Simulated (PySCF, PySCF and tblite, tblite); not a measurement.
**C2H8NPSi2: a path driven as pyramidal inversion, and NMR exchange**

Aim: the barrier and rate of pyramidal inversion in C2H8NPSi2 (`N#CC[SiH2][SiH2]P`), and what it does to NMR lines.

Programs: PySCF 2.14.0 with density-fitted response routines of our own, and tblite 0.8.0. All values are computed, except where a source is named. Atoms count from 0 throughout.

## 1. The molecule as given

14 atoms, charge 0, multiplicity 1; geometry from: force field or distance geometry start.

Bonds of the start (Å): C1–C2 1.46, C2–H6 1.10, C2–H7 1.10, C2–Si3 1.84, N0–C1 1.17, P5–H12 1.42, P5–H13 1.41, Si3–H8 1.50, Si3–H9 1.48, Si3–Si4 2.31, Si4–H10 1.49, Si4–H11 1.48, Si4–P5 2.22.

## 2. GFN2-xTB relaxation, start minimum

What the job is given:

```
{"job": {"xc": "GFN2-xTB", "basis": "xTB", "kind": "relax"}, "charge": 0, "multiplicity": 1}
N     -1.909000     1.269500     2.045000
C     -1.824700     0.978900     0.919500
C     -1.663600     0.597600    -0.476900
Si    -0.787100    -1.005400    -0.719200
Si     1.292900    -0.912000     0.280300
P      2.390600     0.903300    -0.390400
H     -1.138200     1.399800    -1.015900
H     -2.658700     0.540000    -0.936700
H     -1.579900    -2.135900    -0.139800
H     -0.648900    -1.282800    -2.164100
H      2.103300    -2.100200    -0.096900
H      1.179500    -0.847100     1.752400
H      3.506700     0.758100     0.478800
H      1.736400     1.835600     0.441800
```

On the command line:

```console
$ OMP_NUM_THREADS=1 python ens_run.py task.json out
```

The driver reads the study from task.json and runs its stages one after another.

Standard output:

```text
step      E/eV     max force
  0    -467.85491    2.688
  1    -467.85917    6.972
  2    -467.99914    1.096
  3    -468.01737    0.353
  4    -468.02944    0.484
  5    -468.04240    0.681
  6    -468.05015    0.415
  7    -468.05383    0.141
  8    -468.05613    0.193
  9    -468.05886    0.284
 10    -468.06180    0.264
 11    -468.06422    0.174
 12    -468.06596    0.164
 13    -468.06740    0.185
 14    -468.06862    0.142
 15    -468.06939    0.071
 16    -468.06974    0.047
 17    -468.06995    0.038
 18    -468.07017    0.043
 19    -468.07040    0.037
 20    -468.07061    0.047
 21    -468.07080    0.042
 22    -468.07099    0.042
 23    -468.07117    0.041
 24    -468.07133    0.030
 25    -468.07147    0.031
 26    -468.07159    0.036
 27    -468.07173    0.034
 28    -468.07191    0.043
 29    -468.07214    0.047
 30    -468.07238    0.039
 31    -468.07257    0.046
 32    -468.07270    0.036
 33    -468.07281    0.026
 34    -468.07294    0.030
 35    -468.07312    0.054
 36    -468.07341    0.069
 37    -468.07378    0.074
 38    -468.07413    0.059
 39    -468.07442    0.040
 40    -468.07472    0.076
 41    -468.07511    0.102
 42    -468.07563    0.099
 43    -468.07622    0.061
 44    -468.07679    0.063
 45    -468.07732    0.067
 46    -468.07794    0.107
 47    -468.07878    0.119
 48    -468.07969    0.091
 49    -468.08041    0.100
 50    -468.08097    0.077
 51    -468.08145    0.053
 52    -468.08192    0.063
 53    -468.08250    0.077
 54    -468.08306    0.113
 55    -468.08344    0.052
 56    -468.08370    0.042
 57    -468.08395    0.038
 58    -468.08423    0.040
 59    -468.08448    0.042
 60    -468.08468    0.040
 61    -468.08489    0.043
 62    -468.08515    0.043
 63    -468.08544    0.040
 64    -468.08570    0.037
 65    -468.08592    0.039
 66    -468.08615    0.048
 67    -468.08643    0.099
 68    -468.08673    0.103
 69    -468.08704    0.048
 70    -468.08730    0.037
 71    -468.08741    0.043
 72    -468.08780    0.054
 73    -468.08836    0.075
 74    -468.08924    0.076
 75    -468.09000    0.054
 76    -468.09044    0.049
 77    -468.09069    0.062
 78    -468.09100    0.052
 79    -468.09185    0.047
 80    -468.09251    0.055
 81    -468.09310    0.059
 82    -468.09343    0.049
 83    -468.09374    0.038
 84    -468.09403    0.039
 85    -468.09441    0.069
 86    -468.09489    0.082
 87    -468.09540    0.064
 88    -468.09572    0.034
 89    -468.09585    0.030
 90    -468.09595    0.027
 91    -468.09607    0.036
 92    -468.09623    0.037
 93    -468.09642    0.038
 94    -468.09655    0.036
 95    -468.09662    0.022
 96    -468.09666    0.015
 97    -468.09670    0.014
 98    -468.09673    0.018
 99    -468.09676    0.021
100    -468.09679    0.019
101    -468.09682    0.010
102    -468.09684    0.010
103    -468.09686    0.014
104    -468.09689    0.023
105    -468.09694    0.026
106    -468.09698    0.020
107    -468.09703    0.013
108    -468.09706    0.012
109    -468.09708    0.012
110    -468.09710    0.012
111    -468.09713    0.017
112    -468.09718    0.018
113    -468.09723    0.018
114    -468.09729    0.019
115    -468.09737    0.020
116    -468.09747    0.023
117    -468.09758    0.024
118    -468.09769    0.024
119    -468.09776    0.024
120    -468.09781    0.018
121    -468.09786    0.020
122    -468.09794    0.031
123    -468.09807    0.044
124    -468.09820    0.042
125    -468.09829    0.028
126    -468.09833    0.015
127    -468.09836    0.013
128    -468.09839    0.012
129    -468.09841    0.010
130    -468.09842    0.010
131    -468.09843    0.027
132    -468.09844    0.017
133    -468.09846    0.008
134    -468.09847    0.007
135    -468.09848    0.009
136    -468.09849    0.010
137    -468.09850    0.007
138    -468.09850    0.004
139    -468.09851    0.004
140    -468.09851    0.007
141    -468.09852    0.008
142    -468.09852    0.007
143    -468.09852    0.004
144    -468.09852    0.004
145    -468.09853    0.005
146    -468.09853    0.006
147    -468.09853    0.008
148    -468.09854    0.009
149    -468.09854    0.009
150    -468.09855    0.009
151    -468.09855    0.007
152    -468.09856    0.008
153    -468.09857    0.010
154    -468.09858    0.011
155    -468.09859    0.011
156    -468.09860    0.012
157    -468.09862    0.015
158    -468.09864    0.015
159    -468.09865    0.010
160    -468.09866    0.006
161    -468.09866    0.004
162    -468.09866    0.004
163    -468.09867    0.005
164    -468.09867    0.004
165    -468.09867    0.002
```

The energy fell by 0.244 eV, and the atoms moved 0.44 Å (root mean square).

## 3. Relaxed scan, inversion

What the job is given:

```
{"job": {"xc": "GFN2-xTB", "basis": "xTB", "coordinate": [["t", [13, 4, 12, 5], 0.3333333333333333], ["t", [4, 12, 13, 5], 0.3333333333333333], ["t", [12, 13, 4, 5], 0.3333333333333333]], "kind": "drive"}, "charge": 0, "multiplicity": 1}
N     -1.515970     1.569401     1.761382
C     -1.554912     1.175072     0.686738
C     -1.566187     0.634201    -0.631864
Si    -0.818079    -1.145669    -0.609261
Si     1.352871    -1.009116     0.216798
P      2.070298     1.096594    -0.084617
H     -0.964375     1.279945    -1.275810
H     -2.589930     0.634450    -1.007545
H     -1.731803    -1.965047     0.194034
H     -0.947383    -1.604557    -1.998597
H      2.292145    -1.845017    -0.542718
H      1.465247    -1.437424     1.617231
H      3.189980     0.979041     0.714177
H      1.317421     1.637652     0.937887
```

Standard output:

```text
point  coordinate     E/eV
  0    -42.000     -467.95483
  1    -29.700     -467.60674
  2    -15.700     -467.24643
  3     -0.500     -467.05471
  4     15.600     -467.20096
  5     29.800     -467.57590
  6     42.000     -467.93285
  7     51.600     -468.07857
```

The highest point is number 3, 20.8 kcal/mol above the first.

## 4. Nudged elastic band, leg 1

The job, as its differences from that of step 3:

```diff
@@ -1,2 +1,2 @@
-{"job": {"xc": "GFN2-xTB", "basis": "xTB", "coordinate": [["t", [13, 4, 12, 5], 0.3333333333333333], ["t", [4, 12, 13, 5], 0.3333333333333333], ["t", [12, 13, 4, 5], 0.3333333333333333]], "kind": "drive"}, "charge": 0, "multiplicity": 1}
+{"job": {"xc": "GFN2-xTB", "basis": "xTB", "kind": "neb"}, "charge": 0, "multiplicity": 1}
 N     -1.515970     1.569401     1.761382
```

Standard output:

```text
image   E - E0 / eV
  0       0.0000
  1       1.0500
  2       0.2171
  3       0.0747
  4       0.0481
  5       0.0268
  6       0.0160
```

The highest point is number 1, 24.2 kcal/mol above the first.

## 5. Saddle search, leg 1

What the job is given:

```
{"job": {"xc": "GFN2-xTB", "basis": "xTB", "kind": "saddle"}, "charge": 0, "multiplicity": 1}
N     -1.483388     1.607806     1.756240
C     -1.515590     1.193929     0.689043
C     -1.536471     0.639299    -0.625003
Si    -0.832928    -1.154418    -0.594595
Si     1.318262    -1.178512     0.286663
P      2.011364     0.876676     0.493741
H     -0.924688     1.267001    -1.276302
H     -2.561379     0.654319    -0.998703
H     -1.789283    -1.957765     0.176952
H     -0.932613    -1.601515    -1.991168
H      2.334555    -1.790103    -0.574684
H      1.395679    -1.853105     1.592035
H      3.273356     1.330657     0.402040
H      1.243122     1.965732     0.663741
```

Standard output:

```text
step      E/eV     max force
  0    -467.04865   0.0291
  1    -467.05120   0.0666
  2    -467.04982   0.0212
  3    -467.05125   0.0276
  4    -467.05232   0.0559
  5    -467.05173   0.0169
  6    -467.05232   0.0169
  7    -467.05286   0.0218
  8    -467.05332   0.0249
  9    -467.05372   0.0262
 10    -467.05407   0.0269
 11    -467.05436   0.0213
 12    -467.05465   0.0283
 13    -467.05485   0.0169
 14    -467.05497   0.0130
 15    -467.05500   0.0108
 16    -467.05501   0.0032
lowest wavenumbers (cm-1): -745.1 20.6 40.0 89.8 117.9 157.0
```

Point group C1; 1 imaginary mode, 745i cm⁻¹, carried by H12, H13, P5. Steps downhill from it reached both ends.

## 6. Shieldings, start: PBE0/pcSseg-1

What the job is given:

```
{"job": {"kind": "nmr", "xc": "PBE0", "basis": "pcSseg-1", "pop": false}, "charge": 0, "multiplicity": 1}
N     -1.515970     1.569401     1.761382
C     -1.554912     1.175072     0.686738
C     -1.566187     0.634201    -0.631864
Si    -0.818079    -1.145669    -0.609261
Si     1.352871    -1.009116     0.216798
P      2.070298     1.096594    -0.084617
H     -0.964375     1.279945    -1.275810
H     -2.589930     0.634450    -1.007545
H     -1.731803    -1.965047     0.194034
H     -0.947383    -1.604557    -1.998597
H      2.292145    -1.845017    -0.542718
H      1.465247    -1.437424     1.617231
H      3.189980     0.979041     0.714177
H      1.317421     1.637652     0.937887
```

Standard output:

```text
coarse grid: 13072 points
cycle   1  E = -1055.4312157761  dE =  3.876e-01  |g| = 4.286e-01  |ddm| = 3.395e+00
cycle   2  E = -1055.3078419610  dE =  1.234e-01  |g| = 8.669e-01  |ddm| = 1.142e+00
cycle   3  E = -1055.4761253716  dE = -1.683e-01  |g| = 1.071e-01  |ddm| = 7.314e-01
cycle   4  E = -1055.4787121447  dE = -2.587e-03  |g| = 3.377e-02  |ddm| = 1.196e-01
cycle   5  E = -1055.4789975303  dE = -2.854e-04  |g| = 5.627e-03  |ddm| = 3.623e-02
cycle   6  E = -1055.4790053777  dE = -7.847e-06  |g| = 1.747e-03  |ddm| = 7.145e-03
final grid: 112168 points
cycle   7  E = -1055.5114699875  dE = -1.936e-05  |g| = 5.140e-03  |ddm| = 2.463e-02
cycle   8  E = -1055.5114678633  dE =  2.124e-06  |g| = 5.850e-03  |ddm| = 9.605e-03
cycle   9  E = -1055.5114761845  dE = -8.321e-06  |g| = 1.266e-03  |ddm| = 5.160e-03
cycle  10  E = -1055.5114765072  dE = -3.227e-07  |g| = 3.295e-04  |ddm| = 1.045e-03
cycle  11  E = -1055.5114765290  dE = -2.176e-08  |g| = 5.057e-05  |ddm| = 2.408e-04
cycle  12  E = -1055.5114765296  dE = -6.248e-10  |g| = 1.355e-05  |ddm| = 7.640e-05
converged SCF energy = -1055.5114765296

GIAO shielding tensors (ppm)
atom      isotropic    diamagn.    paramagn.     s11        s22        s33       span
  0 N      -30.869     340.519    -371.388   -208.648   -180.416    296.457    505.105
  1 C       62.561     263.393    -200.831    -54.819    -49.318    291.821    346.639
  2 C      191.681     256.642     -64.962    180.335    187.604    207.103     26.767
  3 Si     418.320     880.592    -462.272    383.184    415.631    456.145     72.961
  4 Si     442.719     881.523    -438.804    417.768    438.404    471.985     54.217
  5 P      632.980     968.935    -335.955    570.511    611.537    716.892    146.382
  6 H       30.097      31.430      -1.334     26.490     28.111     35.688      9.198
  7 H       29.930      27.561       2.369     24.375     27.365     38.050     13.675
  8 H       27.477      29.238      -1.761     23.798     25.456     33.178      9.380
  9 H       27.598      29.154      -1.556     23.862     25.296     33.635      9.773
 10 H       27.769      29.526      -1.757     24.099     25.399     33.810      9.711
 11 H       27.197      30.179      -2.982     23.278     24.835     33.479     10.202
 12 H       30.398      30.291       0.107     24.699     26.726     39.768     15.069
 13 H       29.804      32.833      -3.029     23.238     28.173     38.001     14.762
```

It took 18 s on 1 thread of Intel Xeon Platinum 8488C, shared host; peak memory 0.75 GiB.

In short: HOMO -7.68 eV, LUMO -0.85 eV; dipole 3.12 D.

(Continued in part 2 of 2.)
